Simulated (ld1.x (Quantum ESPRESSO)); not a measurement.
# Pseudopotential generation for thulium: PAW, PBE

Aim: build the potential from the settings below, then test how well it stands in for the atom: other configurations, scattering, ghost states and the plane-wave cutoff that it needs.

Method: ld1.x (Quantum ESPRESSO) 7.5, PBE, scalar-relativistic.

## (1) Starting point

The settings as typed:

```json
{"element": "thulium (Tm, Z = 69)", "type": "PAW", "frozen core": "[Kr] 4d10", "valence charge": "23", "reference configuration": "4f13 5s2 5p6 5d0 6s2 6p0", "partial waves": "5s (bound): rcut 1.60, rcutus 1.75 bohr; 6s (bound): rcut 1.60, rcutus 1.75 bohr; 5p (bound): rcut 2.60, rcutus 2.80 bohr; 6p (bound, empty): rcut 2.60, rcutus 2.80 bohr; 5d (bound, empty): rcut 3.15, rcutus 3.50 bohr; 5d channel at 1.75 Ry: rcut 3.15, rcutus 3.50 bohr; 4f (bound): rcut 1.10, rcutus 1.20 bohr; 4f channel at 1.05 Ry: rcut 1.10, rcutus 1.20 bohr", "local potential": "all-electron potential smoothed inside 2.95 bohr (lloc = -1)", "core correction": "Bessel-smoothed model core inside 1.20 bohr", "augmentation charge": "BESSEL, radius 1.25 bohr"}
```

The outer shells as boxes (Hund's rule for the drawing; the calculation is spin-unpolarised):

```
[Kr] core
4d [↑↓][↑↓][↑↓][↑↓][↑↓]
4f [↑↓][↑↓][↑↓][↑↓][↑↓][↑↓][↑ ]
5s [↑↓]
5p [↑↓][↑↓][↑↓]
5d [  ][  ][  ][  ][  ]
6s [↑↓]
6p [  ][  ][  ]
```

## (2) The generation run

Tm.in reads:

```
 &input
   title='Tm', zed=69., rel=1, dft='PBE', iswitch=3,
   config='[Xe] 4f13 5d0 6s2 6p0',
   nld=4, rlderiv=3.80, eminld=-6.0, emaxld=5.0, deld=0.02
 /
 &inputp
   pseudotype=3, lpaw=.true., tm=.true., lloc=-1, rcloc=2.95,
   nlcc=.true., new_core_ps=.true., rcore=1.20,
   which_augfun='BESSEL', rmatch_augfun=1.25,
   file_pseudopw='Tm.UPF', file_wfcaegen='ae.wfc', file_wfcncgen='nc.wfc', file_beta='beta', file_chi='chi', file_wfcusgen='us.wfc'
 /
8
5S  1  0   2.00   0.00  1.60  1.75  0.0
6S  2  0   2.00   0.00  1.60  1.75  0.0
5P  2  1   6.00   0.00  2.60  2.80  0.0
6P  3  1   0.00   0.00  2.60  2.80  0.0
5D  3  2   0.00   0.00  3.15  3.50  0.0
5D  3  2   0.00   1.75  3.15  3.50  0.0
4F  4  3  13.00   0.00  1.10  1.20  0.0
4F  4  3   0.00   1.05  1.10  1.20  0.0
 &test
   configts(1)='4f13 5s2 5p6 5d0 6s2 6p0'
 /
```

Command:

```
ld1.x < Tm.in > Tm.out
```

Output in Tm.out (without the banner and most projector matrices):

```text
     Program LD1 v.7.5
     --------------------------- All-electron run ----------------------------

     Tm
     scalar relativistic calculation

     atomic number is 69.00
     dft =PBE   lsd =0 sic =0 latt =0  beta=0.20 tr2=1.0E-14
     Exchange-correlation= PBE
                           (   1   4   3   4   0   0   0)
     mesh =1269 r(mesh) = 101.07810 a.u. xmin = -7.00 dx = 0.01250
     1 Ry =  13.60569312 eV, c = 137.03599908

     n l     nl                  e(Ry)          e(Ha)          e(eV)
     1 0     1S 1( 2.00)     -4357.8710     -2178.9355    -59291.8555
     2 0     2S 1( 2.00)      -735.2324      -367.6162    -10003.3462
     2 1     2P 1( 6.00)      -649.0993      -324.5496     -8831.4458
     3 0     3S 1( 2.00)      -165.2394       -82.6197     -2248.1968
     3 1     3P 1( 6.00)      -139.1623       -69.5812     -1893.3997
     4 0     4S 1( 2.00)       -32.5497       -16.2749      -442.8614
     4 1     4P 1( 6.00)       -23.9831       -11.9915      -326.3060
     3 2     3D 1(10.00)      -106.9927       -53.4964     -1455.7104
     5 0     5S 1( 2.00)        -3.9229        -1.9615       -53.3744
     5 1     5P 1( 6.00)        -1.9771        -0.9886       -26.9003
     4 2     4D 1(10.00)       -12.6128        -6.3064      -171.6056
     4 3     4F 1(13.00)        -0.2272        -0.1136        -3.0906
     5 2     5D 1( 0.00)        -0.0579        -0.0290        -0.7884
     6 0     6S 1( 2.00)        -0.2847        -0.1424        -3.8741
     6 1     6P 1( 0.00)        -0.0823        -0.0411        -1.1196

     final scf error:  8.8E-15 reached in  29 iterations

     Etot =  -27134.947358 Ry,  -13567.473679 Ha, -369189.766667 eV

     Ekin =   29498.065845 Ry,   14749.032923 Ha,  401341.631609 eV
     Encl =  -66698.679213 Ry,  -33349.339606 Ha, -907481.761078 eV
     Eh   =   10635.946522 Ry,    5317.973261 Ha,  144709.424448 eV
     Exc  =    -570.280512 Ry,    -285.140256 Ha,   -7759.061647 eV

     normalization and overlap integrals

     s(1S/1S) =  1.000000  <r> =   0.0200  <r2> =    0.0005  r(max) =   0.0126
     s(2S/2S) =  1.000000  <r> =   0.0849  <r2> =    0.0085  r(max) =   0.0718
     s(2P/2P) =  1.000000  <r> =   0.0754  <r2> =    0.0069  r(max) =   0.0588
     s(3S/3S) =  1.000000  <r> =   0.2209  <r2> =    0.0558  r(max) =   0.2026
     s(3P/3P) =  1.000000  <r> =   0.2203  <r2> =    0.0562  r(max) =   0.2001
     s(4S/4S) =  1.000000  <r> =   0.4978  <r2> =    0.2798  r(max) =   0.4623
     s(4P/4P) =  1.000000  <r> =   0.5284  <r2> =    0.3178  r(max) =   0.4860
     s(3D/3D) =  1.000000  <r> =   0.1999  <r2> =    0.0469  r(max) =   0.1638
     s(5S/5S) =  1.000000  <r> =   1.2303  <r2> =    1.7071  r(max) =   1.0952
     s(5P/5P) =  1.000000  <r> =   1.4735  <r2> =    2.4818  r(max) =   1.2566
     s(4D/4D) =  1.000000  <r> =   0.5716  <r2> =    0.3795  r(max) =   0.4983
     s(4F/4F) =  1.000001  <r> =   0.8112  <r2> =    0.9293  r(max) =   0.4983
     s(5D/5D) =  1.000000  <r> =   3.7898  <r2> =   19.1453  r(max) =   2.1242
     s(6S/6S) =  1.000000  <r> =   3.9716  <r2> =   18.0393  r(max) =   3.3314
     s(6P/6P) =  1.000000  <r> =   5.8760  <r2> =   40.1292  r(max) =   4.6688

     ------------------------ End of All-electron run ------------------------

     --------------------- Generating PAW atomic setup --------------------

      Generating local potential from pseudized AE potential:
      Matching radius rcloc =   2.9500

      Local pseudo, rcloc= 2.977 Estimated cut-off energy=     2.72 Ry

      Computing core charge for nlcc:

       r > 1.21 : true rho core
      Core charge pseudized with two Bessel functions
      Integrated core pseudo-charge :   5.92
      Wfc-us  5S rcutus= 1.761  Estimated cut-off energy=    17.17 Ry
      Wfc-us  6S rcutus= 1.761  Estimated cut-off energy=    32.96 Ry
      Wfc-us  5P rcutus= 2.832  Estimated cut-off energy=    10.93 Ry
      Wfc-us  6P rcutus= 2.832  Estimated cut-off energy=    20.55 Ry
      Wfc-us  5D rcutus= 3.459  Estimated cut-off energy=     9.45 Ry
      Wfc-us  5D rcutus= 3.459  Estimated cut-off energy=     9.23 Ry
      Wfc-us  4F rcutus= 1.210  Estimated cut-off energy=   108.31 Ry
      Wfc-us  4F rcutus= 1.210  Estimated cut-off energy=   139.47 Ry

     Required augmentation: BESSEL   radius:    1.250000
     Suggested rho cutoff for augmentation:  97.91 Ry

     Estimated PAW energy = -946.593023 Ryd

     The PAW screened D coefficients
    -1.10392    -0.13463     0.00000     0.00000     0.00000     0.00000
     0.00000     0.00000
    -0.13463    -0.08000     0.00000     0.00000     0.00000     0.00000
     0.00000     0.00000
     0.00000     0.00000    -1.75284    -0.13447     0.00000     0.00000
     0.00000     0.00000
     0.00000     0.00000    -0.13447    -0.47273     0.00000     0.00000
     0.00000     0.00000
     0.00000     0.00000     0.00000     0.00000    -0.13916     0.02146
     0.00000     0.00000
     0.00000     0.00000     0.00000     0.00000     0.02146     0.26531
     0.00000     0.00000
     0.00000     0.00000     0.00000     0.00000     0.00000     0.00000
    -6.26903    -2.92998
     0.00000     0.00000     0.00000     0.00000     0.00000     0.00000
    -2.92998    -1.68760

     The PAW descreened D coefficients (US)
    -3.96675    -0.93960     0.00000     0.00000     0.00000     0.00000
     0.00000     0.00000
    -0.93960    -0.30814     0.00000     0.00000     0.00000     0.00000
     0.00000     0.00000
     0.00000     0.00000     6.56177    -3.13634     0.00000     0.00000
     0.00000     0.00000
     0.00000     0.00000    -3.13634    -3.80105     0.00000     0.00000
     0.00000     0.00000
     0.00000     0.00000     0.00000     0.00000     3.22961     3.60228
     0.00000     0.00000
     0.00000     0.00000     0.00000     0.00000     3.60228     2.41189
     0.00000     0.00000
     0.00000     0.00000     0.00000     0.00000     0.00000     0.00000
    -4.47084    -2.02887
     0.00000     0.00000     0.00000     0.00000     0.00000     0.00000
    -2.02887    -1.19282

     ------------------- End of pseudopotential generation -------------------

     [... the all-electron block is printed once more ...]


     Computing logarithmic derivative in   3.79872
     Computing logarithmic derivative in   3.79872
     Computing the partial wave expansion
     R is outside the sphere for l=    0 j= 0.00
     R is outside the sphere for l=    0 j= 0.00
     R is outside the sphere for l=    1 j= 0.00
     R is outside the sphere for l=    1 j= 0.00
     R is outside the sphere for l=    2 j= 0.00
     R is outside the sphere for l=    2 j= 0.00
     R is outside the sphere for l=    3 j= 0.00
     R is outside the sphere for l=    3 j= 0.00

     ---------------------- Testing the pseudopotential ----------------------

     Tm
     scalar relativistic calculation

     atomic number is 69.00   valence charge is 23.00
     dft = SLA  PW   PBX  PBC   lsd =0 sic =0 latt =0  beta=0.20 tr2=1.0E-14
     mesh =1269 r(mesh) = 101.07810 xmin = -7.00 dx = 0.01250

     n l     nl             e AE (Ry)        e PS (Ry)    De AE-PS (Ry)
     4 3     4F   1(13.00)       -0.22716       -0.22744        0.00028
     1 0     5S   1( 2.00)       -3.92295       -3.92317        0.00022
     2 1     5P   1( 6.00)       -1.97713       -1.97733        0.00019
     3 2     5D   1( 0.00)       -0.05795       -0.05805        0.00010
     2 0     6S   1( 2.00)       -0.28474       -0.28482        0.00008
     3 1     6P   1( 0.00)       -0.08229       -0.08235        0.00006

     eps = 3.8E-15  iter = 14

     Etot =  -27134.947358 Ry,  -13567.473679 Ha, -369189.766667 eV
     Etotps =  -946.593036 Ry,    -473.296518 Ha,  -12879.054363 eV

     Ekin =     801.439315 Ry,     400.719657 Ha,   10904.137371 eV
     Encl =   -1602.039701 Ry,    -801.019851 Ha,  -21796.860549 eV
     Ehrt =     424.287388 Ry,     212.143694 Ha,    5772.724001 eV
     Ecxc =    -570.280038 Ry,    -285.140019 Ha,   -7759.055185 eV
     (Ecc =     -11.491010 Ry,      -5.745505 Ha,    -156.343150 eV)

     ---------------------- End of pseudopotential test ----------------------
```

Run time: 2.3 s. Hardware: 1 thread of Neoverse-V1, shared host. This counts the later configuration tests of the new file too.

Partial waves on a coarse radial grid (AE all-electron, PS pseudo):

```
r (bohr)   4f AE   4f PS    6s AE    6s PS
   0.175  0.3987  0.0078  -0.1001  -0.1596
   0.350  1.0039  0.0997   0.1364  -0.2899
   0.525  1.1303  0.3447   0.0600  -0.3694
   0.700  1.0145  0.6312  -0.1334  -0.3893
   0.875  0.8479  0.7593  -0.2374  -0.3538
   1.050  0.6940  0.6910  -0.2355  -0.2764
   1.225  0.5660  0.5660  -0.1643  -0.1735
   1.400  0.4630  0.4630  -0.0594  -0.0596
   1.575  0.3807  0.3807   0.0548   0.0551
   1.750  0.3151  0.3151   0.1639   0.1639
   1.925  0.2627  0.2627   0.2608   0.2608
   2.100  0.2206  0.2206   0.3427   0.3427
   2.275  0.1865  0.1865   0.4092   0.4092
   2.450  0.1588  0.1588   0.4612   0.4612
   2.625  0.1361  0.1361   0.5003   0.5003
   2.800  0.1173  0.1173   0.5282   0.5282
   2.975  0.1018  0.1018   0.5464   0.5464
   3.150  0.0888  0.0888   0.5565   0.5565
   3.325  0.0778  0.0778   0.5598   0.5598
   3.500  0.0685  0.0685   0.5571   0.5571
   3.675  0.0605  0.0605   0.5494   0.5494
   3.850  0.0536  0.0536   0.5377   0.5377
   4.025  0.0476  0.0476   0.5226   0.5226
   4.200  0.0424  0.0424   0.5049   0.5049
   4.375  0.0378  0.0378   0.4852   0.4852
   4.550  0.0337  0.0337   0.4641   0.4641
```

## (3) Testing the new file in other configurations

Tm.test.in reads:

```
 &input
   title='Tm', zed=69., rel=1, dft='PBE', iswitch=2,
   config='[Xe] 4f13 5d0 6s2 6p0'
 /
 &test
   file_pseudo='Tm.UPF', nconf=8,
   configts(1)='4f13 5s2 5p6 5d0 6s2 6p0',
   configts(2)='4f13 5s2 5p6 5d0 6s1 6p0',
   configts(3)='4f13 5s2 5p6 5d0 6s0 6p0',
   configts(4)='4f12 5s2 5p6 5d0 6s0 6p0',
   configts(5)='4f13 5s2 5p6 5d0 6s0 6p1',
   configts(6)='4f13 5s2 5p6 5d1 6s1 6p0',
   configts(7)='4f13 5s2 5p6 5d0 6s0 6p2',
   configts(8)='4f13 5s1 5p6 5d0 6s2 6p0'
 /
```

Command:

```
ld1.x < Tm.test.in > Tm.test.out
```

Tm.test.out, the pseudopotential blocks:

```text
     ---------------------- Testing the pseudopotential ----------------------

     Tm
     scalar relativistic calculation

     atomic number is 69.00   valence charge is 23.00
     dft =SLA  PW   PBX  PBC   lsd =0 sic =0 latt =0  beta=0.20 tr2=1.0E-14
     mesh =1269 r(mesh) = 101.07810 xmin = -7.00 dx = 0.01250

     n l     nl             e AE (Ry)        e PS (Ry)    De AE-PS (Ry)
     4 3     4F   1(13.00)       -0.22716       -0.22744        0.00028
     1 0     5S   1( 2.00)       -3.92295       -3.92317        0.00022
     2 1     5P   1( 6.00)       -1.97713       -1.97733        0.00019
     3 2     5D   1( 0.00)       -0.05795       -0.05805        0.00010
     2 0     6S   1( 2.00)       -0.28474       -0.28482        0.00008
     3 1     6P   1( 0.00)       -0.08229       -0.08235        0.00006

     eps = 6.3E-15  iter = 14

     Etot =  -27134.947358 Ry,  -13567.473679 Ha, -369189.766667 eV
     Etotps =  -946.593035 Ry,    -473.296518 Ha,  -12879.054351 eV

     Ekin =     801.439316 Ry,     400.719658 Ha,   10904.137387 eV
     Encl =   -1602.039702 Ry,    -801.019851 Ha,  -21796.860551 eV
     Ehrt =     424.287388 Ry,     212.143694 Ha,    5772.723999 eV
     Ecxc =    -570.280038 Ry,    -285.140019 Ha,   -7759.055185 eV
     (Ecc =     -11.491010 Ry,      -5.745505 Ha,    -156.343150 eV)

     ---------------------- End of pseudopotential test ----------------------

     ---------------------- Testing the pseudopotential ----------------------

     Tm
     [...]
     n l     nl             e AE (Ry)        e PS (Ry)    De AE-PS (Ry)
     4 3     4F   1(13.00)       -0.71642       -0.71550       -0.00093
     1 0     5S   1( 2.00)       -4.41771       -4.41792        0.00021
     2 1     5P   1( 6.00)       -2.47088       -2.47098        0.00010
     3 2     5D   1( 0.00)       -0.48238       -0.48256        0.00018
     2 0     6S   1( 1.00)       -0.67366       -0.67361       -0.00004
     3 1     6P   1( 0.00)       -0.40459       -0.40477        0.00018

     eps = 5.5E-15  iter = 13

     Etot =  -27134.472786 Ry,  -13567.236393 Ha, -369183.309784 eV
     Etotps =  -946.118290 Ry,    -473.059145 Ha,  -12872.595117 eV
     dEtot_ae =       0.474572 Ry
     dEtot_ps =       0.474745 Ry,   Delta E=      -0.000173 Ry

     [...]
     ---------------------- End of pseudopotential test ----------------------

     ---------------------- Testing the pseudopotential ----------------------

     Tm
     [...]
     n l     nl             e AE (Ry)        e PS (Ry)    De AE-PS (Ry)
     4 3     4F   1(13.00)       -1.29020       -1.28851       -0.00169
     1 0     5S   1( 2.00)       -4.99841       -4.99923        0.00081
     2 1     5P   1( 6.00)       -3.04736       -3.04790        0.00054
     3 2     5D   1( 0.00)       -0.98717       -0.98801        0.00084
     2 0     6S   1( 0.00)       -1.10751       -1.10780        0.00029
     3 1     6P   1( 0.00)       -0.76244       -0.76395        0.00151

     eps = 6.9E-15  iter = 15

     Etot =  -27133.583487 Ry,  -13566.791744 Ha, -369171.210254 eV
     Etotps =  -945.228611 Ry,    -472.614306 Ha,  -12860.490413 eV
     dEtot_ae =       1.363871 Ry
     dEtot_ps =       1.364424 Ry,   Delta E=      -0.000553 Ry

     [...]
     ---------------------- End of pseudopotential test ----------------------
```

5 tests gave no usable energy difference (4f12 5s2 5p6 5d0 6s0 6p0; 4f13 5s2 5p6 5d0 6s0 6p1; 4f13 5s2 5p6 5d1 6s1 6p0; 4f13 5s2 5p6 5d0 6s0 6p2; others); the test run stopped with "negative rho".

The tests as a table, with energies relative to 4f13 5s2 5p6 5d0 6s2 6p0.

```csv
valence configuration,charge,ΔE all-electron (eV),error AE − PS (meV)
4f13 5s2 5p6 5d0 6s1 6p0,+1,6.457,-2.4
4f13 5s2 5p6 5d0 6s0 6p0,+2,18.556,-7.5
```

## (4) Does it scatter like the atom?

Taken from the files of the generation run. The phase is arctan(r·u′/u) with u = r·R, unwrapped, with energies in Ry. A pole is an energy at which the radial function vanishes at the test radius. The pseudo phase is shifted by a multiple of π to meet the all-electron one at the reference energy. Levels narrower than the energy grid can be missing from the poles. The last column is the largest difference on the grid between −1 and +1 Ry.

| channel | radius (bohr) | reference (Ry) | poles AE | poles PS | window around the reference with phases within 0.05 rad (Ry) | largest difference near zero (rad) |
| --- | --- | --- | --- | --- | --- | --- |
| s | 3.80 | -0.28 | -3.93, 0.57, 4.67 | -3.93, 0.57, 4.58 | below 2.3 | 0.001 |
| p | 3.80 | -0.08 | -1.96, 1.40 | -1.96, 1.34, 4.55 | below 2.1 | 0.006 |
| d | 3.80 | -0.06 | 0.26, 3.01 | 0.26, 2.88 | below 3.4 | 0.007 |
| f | 3.80 | -0.23 | -0.23, 2.16 | -0.23, 2.17 | below 3.3 | 0.000 |

Phases (rad) along the scan:

```csv
E (Ry),d AE,d PS,s AE,s PS
-6.00,1.463,1.463,1.458,1.458
-5.48,1.458,1.458,1.452,1.452
-4.96,1.452,1.452,1.446,1.446
-4.44,1.445,1.445,1.437,1.437
-3.92,1.437,1.437,-1.635,-1.639
-3.40,1.427,1.427,-1.726,-1.726
-2.88,1.415,1.414,-1.742,-1.742
-2.36,1.398,1.397,-1.766,-1.766
-1.84,1.374,1.373,-1.803,-1.803
-1.32,1.336,1.335,-1.872,-1.872
-0.80,1.258,1.256,-2.070,-2.070
-0.28,0.889,0.886,-3.615,-3.615
0.24,-1.551,-1.554,-4.590,-4.590
0.76,-1.867,-1.874,-4.760,-4.760
1.28,-2.728,-2.751,-4.873,-4.874
1.80,-4.345,-4.345,-5.065,-5.070
2.32,-4.595,-4.600,-6.102,-6.162
2.84,-4.690,-4.705,-7.487,-7.503
3.36,-4.754,-4.799,-7.704,-7.711
3.88,-4.820,-5.017,-7.786,-7.791
4.40,-4.934,-7.227,-7.834,-7.840
4.92,-5.406,-7.694,-7.871,-7.879
```

## (5) Plane-wave convergence, by spherical Bessel functions

This step uses the generator's waves and projectors in a separate script. Basis: spherical Bessel functions vanishing at 20 bohr, q² up to the cutoff; potential fixed at the reference.

All-electron valence levels (Ry): 5s -3.9230, 6s -0.2847, 5p -1.9771, 6p -0.0823, 5d -0.0580, 4f -0.2272. The lowest levels of each channel (Ry) by cutoff; the last column sums, over occupied levels, occupation times the distance from the level at 400 Ry. A positive value at high cutoff is not a bound level.

```
cutoff (Ry)     s #1     s #2     p #1     p #2     d #1     f #1  Σ f·Δε (mRy)
          8  -3.8094  -0.2650  -1.9735  -0.0573  -0.0578   0.0970        4503.3
         21  -3.9227  -0.2842  -1.9771  -0.0819  -0.0580   0.0970        4216.5
         45  -3.9230  -0.2848  -1.9771  -0.0823  -0.0580   0.0969        4213.8
         90  -3.9230  -0.2848  -1.9771  -0.0823  -0.0580  -0.2236          46.3
        140  -3.9230  -0.2848  -1.9771  -0.0823  -0.0580  -0.2267           6.0
        160  -3.9230  -0.2848  -1.9771  -0.0823  -0.0580  -0.2270           2.6
        230  -3.9230  -0.2848  -1.9771  -0.0823  -0.0580  -0.2271           0.5
        300  -3.9230  -0.2848  -1.9771  -0.0823  -0.0580  -0.2272           0.1
        400  -3.9230  -0.2848  -1.9771  -0.0823  -0.0580  -0.2272           0.0
```

The sum stays within 10 mRy from 140 Ry and within 1 mRy from 230 Ry. The sum leaves out empty levels, which can need more. Ghost test: no level below the all-electron spectrum of its channel (s, p, d, f tested).

## (6) Outcome

| quantity | value |
| --- | --- |
| cutoffs for 10 and 1 mRy, occupied levels | 140 Ry and 230 Ry |
| bound ghosts | none found |
| largest test error (AE − PS) | -7.5 meV, for 4f13 5s2 5p6 5d0 6s0 6p0 (5 tests unsolved) |
| largest phase difference near zero energy, channels read | 0.007 rad |
| lowest eigenvalue of the overlap (Bessel basis) | 0.089 (p) |

In words: The worst unpolarised test, 4f13 5s2 5p6 5d0 6s0 6p0, is off by 7.5 meV on 18.6 eV; by total energies transferability rates as good where solved. The test run broke off, so later configurations gave nothing; the verdict rests on few tests. The potential is very hard: the looser tolerance needs 140 Ry. The slowest occupied level is 4f: taken alone it needs 140 Ry to come within 1 mRy, against 21 Ry for 6s. The Bessel-basis test finds no level below the valence levels. 
